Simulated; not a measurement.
# Mo5Ru: a trial structure relaxed, part 2 of 2

The task: take a trial cell of Mo5Ru to zero force and stress.

DFT PBE, scalar-relativistic, plane waves, PAW. The steps go on from the part before.

### 4 Spin check on a coarse mesh

File input.yaml:

```yaml
crystal:
  lattice:
    - [2.7623078378, 0.0, 0.0]
    - [-1.3811539189, 2.3922287606, 0.0]
    - [0.0, 0.0, 14.2458216163]
  atoms:
    - { symbol: Mo, position: [0.3333333333, 0.6666666667, 0.8276835167], spin: 1.0 }
    - { symbol: Mo, position: [0.3333333333, 0.6666666667, 0.1723164833], spin: 1.0 }
    - { symbol: Mo, position: [0.6666666667, 0.3333333333, 0.0], spin: 1.0 }
    - { symbol: Mo, position: [0.6666666667, 0.3333333333, 0.3441938953], spin: 1.0 }
    - { symbol: Mo, position: [0.6666666667, 0.3333333333, 0.6558061047], spin: 1.0 }
    - { symbol: Ru, position: [0.3333333333, 0.6666666667, 0.5], spin: 1.0 }
basis:
  ecutwfc: 420
kpoints:
  mp_grid: { grid: [6, 6, 2] }
hamiltonian:
  xc: pbe
scf:
  occupations: { method: gaussian, width: 0.1 }
  lower_state_search: "off"
output:
  forces: true
  stress: true
  eigenvalues: true
  populations: true
magnetization:
  spin_polarized: true
```

On the command line:

```bash
$ dft run input.yaml --threads 1 --pin off --max-ram 2560MiB --backend cpu --events-out ev --progress --plain --runs-dir out
```

The program printed (excerpt; [...] marks lines left out):

```text
[...]
SCF converged after 18 iterations
Magnetization: 0.0000 μB (43.0000 up, 43.0000 down)
Absolute magnetization: 0.0000 μB (∫|ρ↑−ρ↓|, with the PAW one-centre terms)
Spin contamination: 0.0000 ħ² per cell (⟨S²⟩ above its minimum at these occupations)
Per-site moments (μB) at R_I (Å): [(-9.481133034478425e-7, 1.1394519830906744), (-9.481133034789445e-7, 1.1394519830906744), (1.9976518177398894e-7, 1.1394519830906744), (1.0210516500982078e-6, 1.1274169171541892), (1.021051650122129e-6, 1.1274169171541892), (-7.529932448564816e-8, [...]
Free energy (F): -30656.841946 eV
[...]
E sigma→0 (E₀):  -30656.825594 eV
Entropy (-TS):   -0.032705 eV (-5.451 meV/atom)
Fermi energy:    20.537540 eV
[...]
--- Forces (eV/Å), atoms counted from 1 ---
  atom   1  Mo     0.00000000     0.00000000     0.01163820
  atom   2  Mo     0.00000000     0.00000000    -0.01163820
  atom   3  Mo     0.00000000    -0.00000000     0.00000000
  atom   4  Mo    -0.00000000    -0.00000000     0.03637730
  atom   5  Mo    -0.00000000    -0.00000000    -0.03637730
  atom   6  Ru     0.00000000    -0.00000000     0.00000000
[...]
--- Stress (GPa, compression-positive) ---
       -0.124524      -0.000000       0.000000
       -0.000000      -0.124524       0.000000
        0.000000       0.000000      -0.048829
  P = ⅓ Tr σ = -0.0993 GPa (-0.993 kbar)
--- Band table (eV; the first three rows and the last of 28) ---
[...]
--- Löwdin populations: 6 sites ---
  site symbol       q [e]    m [muB]
     0     Mo     13.9234    -0.0000
     1     Mo     13.9234    -0.0000
     2     Mo     13.9285     0.0000
     3     Mo     13.9185     0.0000
     4     Mo     13.9185     0.0000
     5     Ru     15.9544    -0.0000
  spilling = 0.005039 (of n_electrons = 86.000000)
```

Wall time 40 s (1 thread of AMD EPYC (Zen 3), shared host); peak memory 0.43 GiB.

By site:

| atom | Löwdin electrons |
| --- | --- |
| Mo1 | 13.92 |
| Mo2 | 13.92 |
| Mo3 | 13.93 |
| Mo4 | 13.92 |
| Mo5 | 13.92 |
| Ru6 | 15.95 |

The Löwdin counts miss 0.43 of the 86 electrons, which the atomic orbitals do not span, so they are no charges.

The same cell is solved with trial moments on Mo and Ru. The largest site moment that stays is 0.00 μB and the cell's total 0.00 μB. The workflow keeps spin only above 0.25 μB on a site, so the next run goes without spin.

### 5 Full relaxation

The end of the coarse run is made exact in the group found at a tolerance of 0.06 Å and reduced to its primitive cell.

File input.yaml:

```yaml
crystal:
  lattice:
    - [2.7623078378, 0.0, 0.0]
    - [-1.3811539189, 2.3922287606, 0.0]
    - [0.0, 0.0, 14.2458216163]
  atoms:
    - { symbol: Mo, position: [0.3333333333, 0.6666666667, 0.8276835167] }
    - { symbol: Mo, position: [0.3333333333, 0.6666666667, 0.1723164833] }
    - { symbol: Mo, position: [0.6666666667, 0.3333333333, 0.0] }
    - { symbol: Mo, position: [0.6666666667, 0.3333333333, 0.3441938953] }
    - { symbol: Mo, position: [0.6666666667, 0.3333333333, 0.6558061047] }
    - { symbol: Ru, position: [0.3333333333, 0.6666666667, 0.5] }
basis:
  ecutwfc: 420
kpoints:
  mp_grid: { grid: [18, 18, 4] }
hamiltonian:
  xc: pbe
scf:
  occupations: { method: gaussian, width: 0.1 }
output:
  forces: true
  stress: true
  eigenvalues: true
  write_density: true
  write_potential: true
  elf: true
  volumetric_format: npy
relax:
  adjacent_minimum: "off"
  f_tol: 0.01
  max_steps: 80
  cell: { stress_tol: 0.05 }
```

On the command line:

```bash
$ dft run input.yaml --threads 1 --pin off --max-ram 2560MiB --backend cpu --events-out ev --progress --plain --runs-dir out
```

The program printed (excerpt; [...] marks lines left out):

```text
Warning: RAYON_NUM_THREADS=1 ignored (pool sized by the plan → 1); use --threads N
[...]
[... 4 set-up lines as earlier in the session ...]
[...]
Crystal: 6 atoms, lattice volume = 94.137 Å³
Basis set: ecut = 420 eV, 1829 PW (Γ), exchange–correlation on 40×40×192 points (8 copies of the dense FFT grid, shifted against one another)
Bands: 52, of which v1, the nominal top of the filled ones, is band 43 counted from 1 (42 counted from 0)
[... 1 set-up line as earlier in the session ...]
Space group: P-6m2 (ITA 187), of the structure as read, at distance tolerance 4.5e-5 Å
k-points: 111 of 1296 (time reversal used)
[...]
  P = ⅓ Tr σ = 0.0240 GPa (0.240 kbar)
--- Band table (eV; the first three rows and the last of 111) ---
[...]
--- Relaxed structure (4 steps of the walk, 3 accepted, 1 SCFs on fresh bases) ---
  F+E_penalty+E_count = -30656.96728798 eV   max|allowed force component| = 1.869e-3 eV/Å   (the final SCF, on the basis selected at the relaxed cell)
  cell:  # Å, volume = 93.9794 Å³
    - [2.7634323037606956, -2.4948849254327615e-33, 0.0]
    - [-1.3817161518803478, 2.3932025766953173, 0.0]
    - [0.0, 0.0, 14.210331913382175]
  atoms:
    - { symbol: Mo, position: [0.3333333333333332, 0.6666666666666665, 0.8281166463481417] }
    - { symbol: Mo, position: [0.3333333333333332, 0.6666666666666665, 0.17188335365185806] }
    - { symbol: Mo, position: [0.6666666666666666, 0.33333333333333326, -1.014755719665398e-20] }
    - { symbol: Mo, position: [0.6666666666666666, 0.33333333333333326, 0.3444649349754259] }
    - { symbol: Mo, position: [0.6666666666666666, 0.33333333333333326, 0.655535065024574] }
    - { symbol: Ru, position: [0.3333333333333332, 0.6666666666666665, 0.49999999999999994] }
```

It took 8 min on 1 thread of AMD EPYC (Zen 3), shared host; peak memory 0.67 GiB.

Step by step:

```csv
step,energy from step 1 (eV/cell),largest force component (eV/Å),pressure (GPa),volume (Å³)
1,0.0000,0.0998,-0.37,94.14
2,0.0055,0.2640,0.82,93.70
3,-0.0015,0.0027,0.03,93.98
4,-0.0016,0.0019,0.02,93.98
5,-0.0015,0.0019,0.02,93.98
```

Step 1 is the start. Step 5 repeats the geometry before it on a plane-wave basis chosen anew for that cell, so its energy need not be comparable with the rows above. Step 2 was tried and not accepted.

|  | before | after | change |
| --- | --- | --- | --- |
| a (Å) | 2.762 | 2.763 | 0.0 % |
| b (Å) | 2.762 | 2.763 | 0.0 % |
| c (Å) | 14.246 | 14.210 | -0.2 % |
| volume (Å³/atom) | 15.69 | 15.66 | -0.2 % |
| shortest distance (Å) | 2.733 | 2.726 | -0.3 % |
| space group (0.01 Å) | P-6m2 | P-6m2 | same |

The run keeps the 12 symmetry operations of the start, so it could not have lowered the symmetry.

Density in a lattice plane of the grid's cell (edges 2.76 and 14.21 Å, at 0.667 of the third edge), which holds Mo and Ru.

Ten even steps from '0' (0.23 e/Å³) to '9' (10.00 e/Å³):
```
000000
000000
046400
035300
000000
000000
000001
000000
012100
069600
012100
000000
000001
000000
000000
035300
046400
000000
000000
000001
```
Columns run along the first of these edges and rows up along the second, over one cell in 6 and 20 even steps from the bottom left corner. Atoms in the plane (fractional): Mo at (0.33, 0.83), Mo at (0.33, 0.17), Ru at (0.33, 0.50).

ELF in the same plane.

Ten even steps from '0' (0.17) to '9' (0.72):
```
036300
112013
298922
199922
201023
035301
313136
033300
146412
281832
146412
033300
313136
035301
201023
199922
298922
112013
036300
313146
```
Columns run along the first of these edges and rows up along the second, over one cell in 6 and 20 even steps from the bottom left corner. Atoms in the plane (fractional): Mo at (0.33, 0.83), Mo at (0.33, 0.17), Ru at (0.33, 0.50).

Both are smooth fields of the valence electrons: close to the nuclei they are not physical.

Outside the cores ELF peaks at 0.52 between the atoms, 1.7 Å from Mo.

### 6 What came out

This closing draws on all 2 parts. Changes of volume or cell count from the first structure of part 1.

| quantity | value |
| --- | --- |
| symmetry at the end (tolerance 0.05 Å) | space group P-6m2 (No. 187) |
| conventional cell | a = 2.763 Å, b = 2.763 Å, c = 14.210 Å, α = 90.00°, β = 90.00°, γ = 120.00° |
| volume | 15.66 Å³/atom |
| energy over the elements | +0.31 eV/atom |
| gap on the mesh | none (metal) |

The space group P-6m2 (No. 187) is kept, and the volume per atom shrinks by 9.0 % from the first guess. With a positive formation energy it can't be a ground state. No finished test with a distortion of lower symmetry is shown, so the end may be a saddle point. Other magnetic orders were not searched.
